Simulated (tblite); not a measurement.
**SiPH5SO (SMILES O[SiH2]PS): IPEA1-xTB (GBSA water)**

Aim: the energy change on altering one bond length of SiPH5SO at IPEA1-xTB (GBSA water), from 2 runs. Input form: an ASE script.

Program for the calculation: tblite 0.8.0.

7 further runs of the same task are left out: 7 set aside as unsound or not needed.

### 1 The molecule

SiPH5SO has 9 atoms, charge 0, and is taken as a singlet. As SMILES, `O[SiH2]PS`. Geometry: a rough force-field guess. This is one conformer, not always the lowest.

Bond lengths: O1–Si2 1.607 Å, Si2–P3 2.216 Å, P3–S4 2.019 Å, O1–H5 0.998 Å, Si2–H6 1.498 Å, Si2–H7 1.502 Å, P3–H8 1.383 Å, S4–H9 1.361 Å. Some angles: O1–Si2–P3 105.7°, Si2–P3–S4 100.5°, O1–Si2–H6 110.3°, O1–Si2–H7 109.6°, P3–Si2–H6 109.8°, P3–Si2–H7 111.0°, Si2–O1–H5 117.0°, Si2–P3–H8 96.6°, S4–P3–H8 103.0°, P3–S4–H9 103.2°.

### 2 Energy and forces at IPEA1-xTB (GBSA water)

The input, start.sdf:

```

     RDKit          3D

  9  8  0  0  0  0  0  0  0  0999 V2000
   -0.3231    0.4764   -1.6280 O   0  0  0  0  0  0  0  0  0  0  0  0
    0.8974    0.4027   -0.5847 Si  0  0  0  0  0  4  0  0  0  0  0  0
    0.2994   -1.0949    0.9348 P   0  0  0  0  0  0  0  0  0  0  0  0
   -1.5407   -0.4168    1.4135 S   0  0  0  0  0  0  0  0  0  0  0  0
   -1.2455    0.4033   -1.2528 H   0  0  0  0  0  0  0  0  0  0  0  0
    1.1053    1.7343    0.0684 H   0  0  0  0  0  0  0  0  0  0  0  0
    2.1458   -0.0268   -1.3001 H   0  0  0  0  0  0  0  0  0  0  0  0
    0.0308   -2.1224    0.0492 H   0  0  0  0  0  0  0  0  0  0  0  0
   -1.2808    0.5980    2.2825 H   0  0  0  0  0  0  0  0  0  0  0  0
  2  1  1  0
  3  2  1  0
  4  3  1  0
  5  1  1  0
  6  2  1  0
  7  2  1  0
  8  3  1  0
  9  4  1  0
M  END
$$$$
```

The input, script.py:

```python
"""IPEA1-xTB energy and gradient with ASE"""
import json
import numpy as np
from ase.io import read
from tblite.ase import TBLite
from ase.units import kcal, mol as mol_
from ase.units import Debye

mol = read("start.sdf")
start = mol.get_positions()

mol.calc = TBLite(
    method="IPEA1-xTB",
    mixer_damping=0.1,
    guess="eeqbc",
    solvation=("gbsa", "water"),
)
print(f"E: {mol.get_potential_energy() / (kcal / mol_):.6f} kcal/mol")
print(f"Dipole: {np.linalg.norm(mol.get_dipole_moment()) / Debye:.4f} D")
for a, q in zip(mol, mol.get_charges()):
    print(f"{a.symbol}{a.index + 1} {q:+.4f}")
print("Forces (eV/angstrom):")
for a, F in zip(mol, mol.get_forces()):
    print(f"{a.symbol:<2} {F[0]:11.6f} {F[1]:11.6f} {F[2]:11.6f}")
json.dump(dict(energy=mol.get_potential_energy(), forces=mol.get_forces().tolist(), dipole=mol.get_dipole_moment().tolist(), charges=mol.get_charges().tolist(),
               symbols=mol.get_chemical_symbols(), start=start.tolist(), final=mol.positions.tolist()), open("results.json", "w"))
```

The run is started by

```sh
$ python script.py
```

Standard output:

```text
------------------------------------------------------------
  cycle        total energy    energy error   density error
------------------------------------------------------------
      1     -15.79851690971  -1.5908958E+01   3.3491942E-01
      2     -15.82959883921  -3.1081929E-02   2.9164892E-01
      3     -15.83742575953  -7.8269203E-03   1.3945688E-01
      4     -15.84185148310  -4.4257236E-03   4.7984343E-02
      5     -15.84922966420  -7.3781811E-03   2.1397414E-02
      6     -15.85012865356  -8.9898936E-04   1.2256167E-02
      7     -15.85055274284  -4.2408928E-04   6.0581495E-03
      8     -15.85063945676  -8.6713922E-05   9.4707688E-04
      9     -15.85063972320  -2.6643726E-07   9.2668616E-04
     10     -15.85064070850  -9.8530713E-07   3.7776386E-04
     11     -15.85064138270  -6.7420060E-07   7.7160688E-05
     12     -15.85064138510  -2.3978153E-09   6.9282528E-05
     13     -15.85064140100  -1.5892782E-08   4.3894173E-06
------------------------------------------------------------

 total:                                   0.010 sec
E: -9946.427646 kcal/mol
Dipole: 1.9224 D
O1 -0.3106
Si2 +0.1908
P3 -0.0720
S4 -0.1697
H5 +0.2780
H6 -0.0512
H7 -0.0542
H8 +0.0375
H9 +0.1513
Forces (eV/angstrom):
O    -1.529477   -0.046918    1.657115
Si    0.838108    0.622149   -0.521734
P     2.634436   -0.985599    0.152151
S    -2.053387    1.626625    1.096217
H     1.671499    0.256598   -1.627360
H    -0.047628   -1.136465   -0.527490
H    -1.205721    0.530425    0.472470
H    -0.368161    0.442319    0.337089
H     0.060331   -1.309134   -1.038457
```

Run time: 0.6 s. Hardware: 1 thread of Intel Xeon Platinum 8488C (Sapphire Rapids), shared host.

### 3 The distorted shape, same level

The input, molecule.sdf:

```

     RDKit          3D

  9  8  0  0  0  0  0  0  0  0999 V2000
   -0.3231    0.4764   -1.6280 O   0  0  0  0  0  0  0  0  0  0  0  0
    0.8974    0.4027   -0.5847 Si  0  0  0  0  0  4  0  0  0  0  0  0
    0.2994   -1.0949    0.9348 P   0  0  0  0  0  0  0  0  0  0  0  0
   -1.5407   -0.4168    1.4135 S   0  0  0  0  0  0  0  0  0  0  0  0
   -1.2455    0.4033   -1.2528 H   0  0  0  0  0  0  0  0  0  0  0  0
    1.0845    1.6013    0.0031 H   0  0  0  0  0  0  0  0  0  0  0  0
    2.1458   -0.0268   -1.3001 H   0  0  0  0  0  0  0  0  0  0  0  0
    0.0308   -2.1224    0.0492 H   0  0  0  0  0  0  0  0  0  0  0  0
   -1.2808    0.5980    2.2825 H   0  0  0  0  0  0  0  0  0  0  0  0
  2  1  1  0
  3  2  1  0
  4  3  1  0
  5  1  1  0
  6  2  1  0
  7  2  1  0
  8  3  1  0
  9  4  1  0
M  END
$$$$
```

The input, run.py:

```python
import json
import numpy as np
from ase.io import read
from tblite.ase import TBLite
from ase.units import Hartree
from ase.units import Debye

atoms = read("molecule.sdf")
start = atoms.get_positions()

atoms.calc = TBLite(
    method="IPEA1-xTB",
    charge=0,
    mixer_damping=0.1,
    guess="eeqbc",
    solvation=("gbsa", "water"),
)
print(f"E: {atoms.get_potential_energy() / Hartree:.6f} Eh")
print(f"Dipole: {np.linalg.norm(atoms.get_dipole_moment()) / Debye:.4f} D")
for a, q in zip(atoms, atoms.get_charges()):
    print(f"{a.symbol}{a.index + 1} {q:+.4f}")
print("Forces (eV/angstrom):")
for a, F in zip(atoms, atoms.get_forces()):
    print(f"{a.symbol:<2} {F[0]:11.6f} {F[1]:11.6f} {F[2]:11.6f}")
json.dump(dict(energy=atoms.get_potential_energy(), forces=atoms.get_forces().tolist(), dipole=atoms.get_dipole_moment().tolist(), charges=atoms.get_charges().tolist(),
               symbols=atoms.get_chemical_symbols(), start=start.tolist(), final=atoms.positions.tolist()), open("results.json", "w"))
```

The run is started by

```sh
$ python run.py
```

Standard output:

```text
------------------------------------------------------------
  cycle        total energy    energy error   density error
------------------------------------------------------------
      1     -15.79936003733  -1.5927410E+01   3.3381821E-01
      2     -15.82868407392  -2.9324037E-02   2.9156881E-01
      3     -15.83404276242  -5.3586885E-03   1.3609171E-01
      4     -15.83976277400  -5.7200116E-03   4.6020188E-02
      5     -15.84730722367  -7.5444497E-03   1.9674774E-02
      6     -15.84797382701  -6.6660334E-04   1.0408731E-02
      7     -15.84831043496  -3.3660795E-04   4.2811542E-03
      8     -15.84834917809  -3.8743136E-05   9.2604316E-04
      9     -15.84834967512  -4.9702473E-07   8.2533729E-04
     10     -15.84835017942  -5.0430493E-07   3.7000339E-04
     11     -15.84835083150  -6.5208045E-07   6.7847773E-05
     12     -15.84835083623  -4.7327777E-09   5.4138569E-05
     13     -15.84835084333  -7.0910353E-09   3.2484579E-06
------------------------------------------------------------

 total:                                   0.009 sec
E: -15.848351 Eh
Dipole: 2.1014 D
O1 -0.3112
Si2 +0.1818
P3 -0.0735
S4 -0.1694
H5 +0.2793
H6 -0.0394
H7 -0.0560
H8 +0.0353
H9 +0.1532
Forces (eV/angstrom):
O    -1.671618   -0.118084    1.519463
Si    0.406216   -2.552809   -2.024765
P     2.631993   -1.058531    0.131925
S    -2.049415    1.632055    1.090686
H     1.667674    0.257420   -1.628985
H     0.503875    2.308683    1.186159
H    -1.172118    0.420844    0.416299
H    -0.377072    0.418436    0.350400
H     0.060464   -1.308012   -1.041182
```

Wall time 0.77 s (1 thread of Intel Xeon Platinum 8488C (Sapphire Rapids), shared host).

### 4 Outcome

Level: IPEA1-xTB (GBSA water).

| quantity | value |
| --- | --- |
| first shape: total energy | -15.85064 Eh |
| first shape: dipole moment | 1.92 D |
| first shape: largest force on an atom | 2.840 eV/Å |
| distorted shape: total energy | -15.84835 Eh |
| distorted shape: dipole moment | 2.10 D |
| distorted shape: largest force on an atom | 3.284 eV/Å |
| energy change with the Si2–H6 bond shortened from 1.498 to 1.348 Å | 0.062 eV |

What this shows: With the Si2–H6 bond shortened from 1.498 to 1.348 Å the energy rises by 0.06 eV (6.0 kJ/mol). The first shape isn't relaxed at this level, so the change isn't measured from a minimum. The largest force (first shape) is 2.84 eV/Å: the shape isn't a stationary point for this species at this level. Mulliken charges (distorted shape) run from -0.31 on O1 to +0.28 on H5.
